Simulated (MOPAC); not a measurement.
**PM7 run of Si2H5O2 (SMILES O[SiH](O)[SiH2])**

Aim: the vertical ionisation energy of Si2H5O2 at PM7, from 2 runs. 

The results are computed with MOPAC 23.2.5.

14 further runs of the same task are left out: 14 set aside as unsound or not needed.

### 1 Starting point

The species is Si2H5O2 (9 atoms), meant as a doublet with charge 0. As SMILES, `O[SiH](O)[SiH2]`. Geometry: optimised at PM7. This is one conformer, not always the lowest.

Bond lengths: O1–Si2 1.600 Å, Si2–O3 1.602 Å, Si2–Si4 2.187 Å, O1–H5 0.959 Å, Si2–H6 1.471 Å, O3–H7 0.960 Å, Si4–H8 1.446 Å, Si4–H9 1.446 Å. Some angles: O1–Si2–O3 112.2°, O1–Si2–Si4 115.2°, O3–Si2–Si4 105.3°, O1–Si2–H6 101.9°, O3–Si2–H6 111.1°, Si4–Si2–H6 111.2°, Si2–O1–H5 129.0°, Si2–O3–H7 128.1°, Si2–Si4–H8 121.7°, Si2–Si4–H9 121.7°.

### 2 Vibrational wavenumbers at PM7

h5o2si2.mop reads:

```
PM7 CHARGE=0 FORCE DOUBLET THERMO UHF THREADS=1 AUX(PRECISION=6)
job H5O2Si2

O      0.939236 1     1.269832 1    -0.765310 1
Si     0.556437 1     0.057140 1     0.206325 1
O      1.027090 1    -1.358387 1    -0.377688 1
Si    -1.579214 1    -0.168486 1     0.617722 1
H      0.652315 1     1.434962 1    -1.665500 1
H      1.300526 1     0.400300 1     1.427567 1
H      1.922630 1    -1.663571 1    -0.539190 1
H     -2.567540 1    -0.090764 1    -0.434631 1
H     -2.073126 1    -0.411463 1     1.954848 1
```

The run is started by

```console
$ mopac h5o2si2.mop
```

h5o2si2.out:

```text
MOPAC v23.2.5
PM7 CALCULATION RESULTS

 *  PM7        - The PM7 Hamiltonian to be used
 *  DOUBLET    - SPIN STATE DEFINED AS A DOUBLET
 *  UHF        - UNRESTRICTED HARTREE-FOCK CALCULATION
 *
 *
 *
 *                 CHARGE ON SYSTEM = 0
 *
 *
 *
 *  FORCE      - FORCE CALCULATION SPECIFIED
 *  THREADS=1  - MULTI-THREADING NOT USED
 *  AUX        - OUTPUT AUXILIARY INFORMATION
 *  THERMO     - THERMODYNAMIC QUANTITIES TO BE CALCULATED
PM7 CHARGE=0 FORCE DOUBLET THERMO UHF THREADS=1 AUX(PRECISION=6)
 job H5O2Si2

   ATOM   CHEMICAL          X               Y               Z
  NUMBER   SYMBOL      (ANGSTROMS)     (ANGSTROMS)     (ANGSTROMS)

     1       O          0.93923600  *   1.26983200  *  -0.76531000  *
     2      Si          0.55643700  *   0.05714000  *   0.20632500  *
     3       O          1.02709000  *  -1.35838700  *  -0.37768800  *
[... 5 lines of this table left out ...]
     9       H         -2.07312600  *  -0.41146300  *   1.95484800  *

          CARTESIAN COORDINATES

    NO.       ATOM           X           Y           Z

     1         O          0.9392      1.2698     -0.7653
     2        Si          0.5564      0.0571      0.2063
     3         O          1.0271     -1.3584     -0.3777
[... 5 lines of this table left out ...]
     9         H         -2.0731     -0.4115      1.9548

           Empirical Formula: H5 O2 Si2  =     9 atoms

      MOLECULAR POINT GROUP   :   C1

 DOUBLET STATE CALCULATION

          UHF CALCULATION, NO. OF ALPHA ELECTRONS =   13
                           NO. OF BETA  ELECTRONS =   12

          HEAT OF FORMATION =    -133.796470 KCALS/MOLE

          CARTESIAN COORDINATE DERIVATIVES

   NUMBER  ATOM         X            Y            Z

     1       O     -0.001755    -0.021187    -0.005275
     2      Si     -0.008520     0.027624    -0.014416
     3       O     -0.004399    -0.005941     0.011507
[... 5 lines of this table left out ...]
     9       H     -0.007318     0.007962    -0.007718

 DIPOLE           X         Y         Z       TOTAL
 POINT-CHG.     0.823    -1.194    -0.284     1.478
 HYBRID        -1.047     1.630     0.261     1.955
 SUM           -0.224     0.436    -0.023     0.491

          GRADIENT NORM =   0.05616

          TIME FOR SCF CALCULATION =    0.02

          TIME FOR DERIVATIVES     =    0.00

          MOLECULAR WEIGHT =   93.21

          ROTATIONAL CONSTANTS IN CM(-1)

          A =    0.22625751   B =    0.10657389   C =    0.08123678

           PRINCIPAL MOMENTS OF INERTIA IN UNITS OF 10**(-40)*GRAM-CM**2

          A =      123.7208   B =      262.6605   C =      344.5822

          ORIENTATION OF MOLECULE IN FORCE CALCULATION

    NO.       ATOM         X         Y         Z

     1          O      -1.7226    0.0578    0.5493
     2         Si      -0.1222    0.0578    0.5493
     3          O       0.4832    1.5409    0.5493
[... 5 lines of this table left out ...]
     9          H       1.9234   -1.8531   -0.9856

    FIRST DERIVATIVES WILL BE USED IN THE CALCULATION OF SECOND DERIVATIVES

          ESTIMATED TIME TO COMPLETE CALCULATION =        0.84 SECONDS

    FOR POINT-GROUP C1   THERE ARE   1 UNIQUE SYMMETRY FUNCTIONS.

 STEP:   1 TIME =     0.03 SECS, INTEGRAL =      0.03 TIME LEFT: 172799.96
 STEP:   2 TIME =     0.02 SECS, INTEGRAL =      0.05 TIME LEFT: 172799.93
 STEP:   3 TIME =     0.03 SECS, INTEGRAL =      0.08 TIME LEFT: 172799.91
 STEP:   4 TIME =     0.03 SECS, INTEGRAL =      0.11 TIME LEFT: 172799.88
 STEP:   5 TIME =     0.03 SECS, INTEGRAL =      0.13 TIME LEFT: 172799.85
 STEP:   6 TIME =     0.03 SECS, INTEGRAL =      0.16 TIME LEFT: 172799.82
 STEP:   7 TIME =     0.02 SECS, INTEGRAL =      0.18 TIME LEFT: 172799.80
 STEP:   8 TIME =     0.02 SECS, INTEGRAL =      0.21 TIME LEFT: 172799.78
 STEP:   9 TIME =     0.02 SECS, INTEGRAL =      0.23 TIME LEFT: 172799.75
 STEP:  10 TIME =     0.02 SECS, INTEGRAL =      0.25 TIME LEFT: 172799.73
 STEP:  11 TIME =     0.02 SECS, INTEGRAL =      0.28 TIME LEFT: 172799.71
 STEP:  12 TIME =     0.02 SECS, INTEGRAL =      0.30 TIME LEFT: 172799.68
 STEP:  13 TIME =     0.02 SECS, INTEGRAL =      0.32 TIME LEFT: 172799.66
 STEP:  14 TIME =     0.02 SECS, INTEGRAL =      0.35 TIME LEFT: 172799.64
 STEP:  15 TIME =     0.03 SECS, INTEGRAL =      0.38 TIME LEFT: 172799.61
 STEP:  16 TIME =     0.02 SECS, INTEGRAL =      0.39 TIME LEFT: 172799.59
 STEP:  17 TIME =     0.02 SECS, INTEGRAL =      0.42 TIME LEFT: 172799.57
 STEP:  18 TIME =     0.02 SECS, INTEGRAL =      0.44 TIME LEFT: 172799.54
 STEP:  19 TIME =     0.02 SECS, INTEGRAL =      0.46 TIME LEFT: 172799.52
 STEP:  20 TIME =     0.02 SECS, INTEGRAL =      0.49 TIME LEFT: 172799.50
 STEP:  21 TIME =     0.02 SECS, INTEGRAL =      0.51 TIME LEFT: 172799.47
 STEP:  22 TIME =     0.02 SECS, INTEGRAL =      0.54 TIME LEFT: 172799.45
 STEP:  23 TIME =     0.02 SECS, INTEGRAL =      0.56 TIME LEFT: 172799.43
 STEP:  24 TIME =     0.02 SECS, INTEGRAL =      0.58 TIME LEFT: 172799.41
 STEP:  25 TIME =     0.02 SECS, INTEGRAL =      0.60 TIME LEFT: 172799.38
 STEP:  26 TIME =     0.02 SECS, INTEGRAL =      0.62 TIME LEFT: 172799.36
 STEP:  27 TIME =     0.02 SECS, INTEGRAL =      0.65 TIME LEFT: 172799.34

(To convert to Hartree/Bohr^2, multiply by (10^(-21) x N x a0^2)/(4.184 x 627.51) =  0.0642)

           FORCE MATRIX IN MILLIDYNES/ANGSTROM

[... 15 lines left out ...]
          HEAT OF FORMATION =    -133.796470 KCALS/MOLE
[... 35 lines left out ...]
           MASS-WEIGHTED COORDINATE ANALYSIS (NORMAL COORDINATES)
[... 35 lines left out ...]
 TRANSITION DIPOLE   0.0184         Si4 -- H 8         +41.9% (156.3%)      0.0%
[... 7 lines left out ...]
 TRANSITION DIPOLE   0.1801         Si2 -- Si4         +16.4% (145.4%)      0.0%
[... 7 lines left out ...]
 TRANSITION DIPOLE   0.2567         Si2 -- Si4         +19.3% (116.1%)      5.5%
[... 7 lines left out ...]
 TRANSITION DIPOLE   0.1577         Si2 -- O 3         +22.0% (114.6%)      0.5%
[... 7 lines left out ...]
 TRANSITION DIPOLE   1.0835         O 1 -- H 5         +31.9% ( 70.6%)      0.1%
[... 7 lines left out ...]
 TRANSITION DIPOLE   1.1392         O 3 -- H 7         +23.0% ( 50.8%)      0.1%
[... 7 lines left out ...]
 TRANSITION DIPOLE   0.7341         Si4 -- H 8         +13.0% ( 67.1%)     11.7%
[... 7 lines left out ...]
 TRANSITION DIPOLE   0.2644         Si4 -- H 9         +42.0% ( 56.7%)      0.1%
[... 7 lines left out ...]
 TRANSITION DIPOLE   0.0884         Si4 -- H 8         +35.4% ( 89.4%)     14.4%
[... 5 lines left out ...]
 VIBRATION         10   10A          ATOM PAIR     ENERGY CONTRIBUTION    RADIAL
 FREQUENCY           711.75         Si2 -- H 6         +74.7% ( 94.8%)      0.3%
 TRANSITION DIPOLE   0.4589         O 3 -- H 7          +7.9% ( 30.9%)      2.1%
 TRAVEL (Ang.)       0.3263         Si2 -- O 3          +6.9% ( 28.9%)     49.8%
 REDUCED MASS        0.8897         Si2 -- Si4          +4.4% ( 23.1%)     80.4%
 EFFECTIVE MASS      3.2850
 FORCE CONSTANT      0.2655

 VIBRATION         11   11A          ATOM PAIR     ENERGY CONTRIBUTION    RADIAL
 FREQUENCY           757.72         O 1 -- Si2         +26.3% ( 69.5%)     87.6%
 TRANSITION DIPOLE   1.0606         Si2 -- O 3         +25.4% ( 68.3%)     89.2%
 TRAVEL (Ang.)       0.1590         O 1 -- H 5         +19.8% ( 60.2%)      5.0%
 REDUCED MASS        3.5198         O 3 -- H 7         +18.2% ( 57.8%)      3.1%
 EFFECTIVE MASS     15.6012
 FORCE CONSTANT      1.1906

 VIBRATION         12   12A          ATOM PAIR     ENERGY CONTRIBUTION    RADIAL
 FREQUENCY           790.75         Si2 -- H 6         +87.4% ( 93.5%)      0.0%
 TRANSITION DIPOLE   0.3593         Si2 -- O 3          +5.1% ( 22.7%)     46.5%
 TRAVEL (Ang.)       0.3117         O 3 -- H 7          +4.3% ( 20.8%)      2.0%
 REDUCED MASS        0.8778         O 1 -- Si2          +1.7% ( 12.9%)     51.5%
 EFFECTIVE MASS      2.2542
 FORCE CONSTANT      0.3234

 VIBRATION         13   13A          ATOM PAIR     ENERGY CONTRIBUTION    RADIAL
 FREQUENCY           824.58         O 1 -- Si2         +18.2% ( 47.3%)     84.5%
 TRANSITION DIPOLE   0.9551         Si2 -- O 3         +17.2% ( 46.1%)     77.6%
 TRAVEL (Ang.)       0.2865         Si4 -- H 9         +16.2% ( 44.7%)      1.4%
 REDUCED MASS        0.9964         Si4 -- H 8         +15.0% ( 43.0%)      1.5%
 EFFECTIVE MASS      8.3307         O 3 -- H 7         +10.6% ( 36.2%)      1.0%
 FORCE CONSTANT      0.3992

 VIBRATION         14   14A          ATOM PAIR     ENERGY CONTRIBUTION    RADIAL
 FREQUENCY           829.23         O 1 -- Si2         +22.7% ( 54.9%)     83.9%
 TRANSITION DIPOLE   1.4132         Si2 -- O 3         +18.6% ( 49.7%)     73.4%
 TRAVEL (Ang.)       0.2328         O 1 -- H 5         +13.1% ( 41.7%)      1.2%
 REDUCED MASS        1.5006         Si4 -- H 9         +11.8% ( 39.6%)      0.8%
 EFFECTIVE MASS      9.7730         Si4 -- H 8         +10.6% ( 37.4%)      1.1%
 FORCE CONSTANT      0.6080

 VIBRATION         15   15A          ATOM PAIR     ENERGY CONTRIBUTION    RADIAL
 FREQUENCY           964.92         O 3 -- H 7         +54.8% ( 81.3%)     28.5%
 TRANSITION DIPOLE   0.7715         Si2 -- O 3         +23.3% ( 53.1%)     76.0%
 TRAVEL (Ang.)       0.1942         O 1 -- Si2          +7.1% ( 29.4%)     27.3%
 REDUCED MASS        1.8524         Si2 -- H 6          +6.3% ( 27.5%)      0.0%
 EFFECTIVE MASS      7.4837
 FORCE CONSTANT      1.0162

 VIBRATION         16   16A          ATOM PAIR     ENERGY CONTRIBUTION    RADIAL
 FREQUENCY           977.21         O 1 -- H 5         +62.8% ( 84.3%)     25.5%
 TRANSITION DIPOLE   0.4572         O 1 -- Si2         +20.8% ( 48.5%)     72.5%
 TRAVEL (Ang.)       0.2234         Si2 -- O 3          +4.7% ( 23.2%)      1.9%
 REDUCED MASS        1.3824         Si2 -- Si4          +4.2% ( 21.8%)     19.0%
 EFFECTIVE MASS      6.1492
 FORCE CONSTANT      0.7778

 VIBRATION         17   17A          ATOM PAIR     ENERGY CONTRIBUTION    RADIAL
 FREQUENCY          2285.88         Si2 -- H 6         +99.4% (100.0%)    100.0%
 TRANSITION DIPOLE   0.3379         Si2 -- Si4          +0.2% (  4.2%)     10.8%
 TRAVEL (Ang.)       0.1742         O 1 -- Si2          +0.2% (  4.2%)      4.0%
 REDUCED MASS        0.9721         Si2 -- O 3          +0.2% (  4.2%)     13.1%
 EFFECTIVE MASS      1.3054
 FORCE CONSTANT      2.9929

 VIBRATION         18   18A          ATOM PAIR     ENERGY CONTRIBUTION    RADIAL
 FREQUENCY          2341.17         Si4 -- H 8         +62.9% ( 78.9%)     98.9%
 TRANSITION DIPOLE   0.1714         Si4 -- H 9         +37.0% ( 60.5%)     96.9%
 TRAVEL (Ang.)       0.2341
 REDUCED MASS        0.5256
 EFFECTIVE MASS      1.1777
 FORCE CONSTANT      1.6975

 VIBRATION         19   19A          ATOM PAIR     ENERGY CONTRIBUTION    RADIAL
 FREQUENCY          2347.14         Si4 -- H 9         +62.5% ( 79.7%)     99.2%
 TRANSITION DIPOLE   0.2210         Si4 -- H 8         +37.3% ( 61.5%)     97.8%
 TRAVEL (Ang.)       0.2286         Si2 -- Si4          +0.2% (  4.9%)      0.6%
 REDUCED MASS        0.5499
 EFFECTIVE MASS      1.4543
 FORCE CONSTANT      1.7850

 VIBRATION         20   20A          ATOM PAIR     ENERGY CONTRIBUTION    RADIAL
 FREQUENCY          2734.44         O 3 -- H 7         +63.8% ( 80.2%)     98.5%
 TRANSITION DIPOLE   1.6856         O 1 -- H 5         +35.9% ( 60.1%)     98.5%
 TRAVEL (Ang.)       0.2193         Si2 -- O 3          +0.2% (  4.7%)     47.1%
 REDUCED MASS        0.5128         O 1 -- Si2          +0.1% (  3.6%)     46.1%
 EFFECTIVE MASS      1.3139
 FORCE CONSTANT      2.2593

 VIBRATION         21   21A          ATOM PAIR     ENERGY CONTRIBUTION    RADIAL
 FREQUENCY          2751.79         O 1 -- H 5         +63.9% ( 79.8%)     98.4%
 TRANSITION DIPOLE   1.5261         O 3 -- H 7         +35.7% ( 59.6%)     98.4%
 TRAVEL (Ang.)       0.2186         O 1 -- Si2          +0.2% (  5.0%)     51.8%
 REDUCED MASS        0.5126         Si2 -- O 3          +0.1% (  3.7%)     48.8%
 EFFECTIVE MASS      1.3312
 FORCE CONSTANT      2.2872

      SYMMETRY NUMBER FOR POINT-GROUP C1  =  1

          SYSTEM IS A GROUND STATE

 job H5O2Si2

          MOLECULE IS NOT LINEAR

          THERE ARE 21 GENUINE VIBRATIONS IN THIS SYSTEM
          THIS THERMODYNAMICS CALCULATION IS LIMITED TO
          MOLECULES WHICH HAVE NO INTERNAL ROTATIONS

                    CALCULATED THERMODYNAMIC PROPERTIES
                                          *
   TEMP. (K)   PARTITION FUNCTION   H.O.F.    ENTHALPY  HEAT CAPACITY ENTROPY
                                   KCAL/MOL   CAL/MOLE    CAL/K/MOL  CAL/K/MOL

 298.00  VIB.     0.1699D+02                  2621.5686    18.6076    14.4260
         ROT.     0.1194D+06                   888.2803     2.9808    26.2112
         INT.     0.2028D+07                  3509.8489    21.5884    40.6373
[... 127 lines of this table left out ...]
         TOT.                     -130.860    7926.6912    30.7480    88.5875

   *: NOTE: HEATS OF FORMATION ARE RELATIVE TO THE
            ELEMENTS IN THEIR STANDARD STATE AT 298K
              (=  Standard Enthalpy of Formation).

            Hvib:  Zero-point energy is not included.
                   frequencies of less than zero cm-1 are not included.
            Hrot = (3/2)RT
            Htra = (3/2)RT + pV = (5/2)RT

            Heat capacity is Cp, not Cv

           FORCE CONSTANT IN CARTESIAN COORDINATES (Millidynes/A)

    ATOM   CHEMICAL       X               Y               Z
   NUMBER   SYMBOL  FORCE CONSTANT  FORCE CONSTANT  FORCE CONSTANT

      1       O        5.887243        0.918441        2.148955
      2      Si        5.823987        5.523099        4.417959
      3       O        1.050467        5.574316        2.238052
[... 5 lines of this table left out ...]
      9       H        1.901320        1.281766        0.294675

 *                    *
 * JOB ENDED NORMALLY *
 *                    *

 TOTAL JOB TIME:             0.68 SECONDS

 == MOPAC DONE ==
```

Wall time 0.71 s (1 thread of Arm Neoverse N1, shared host).

[end of part 1 of 2]
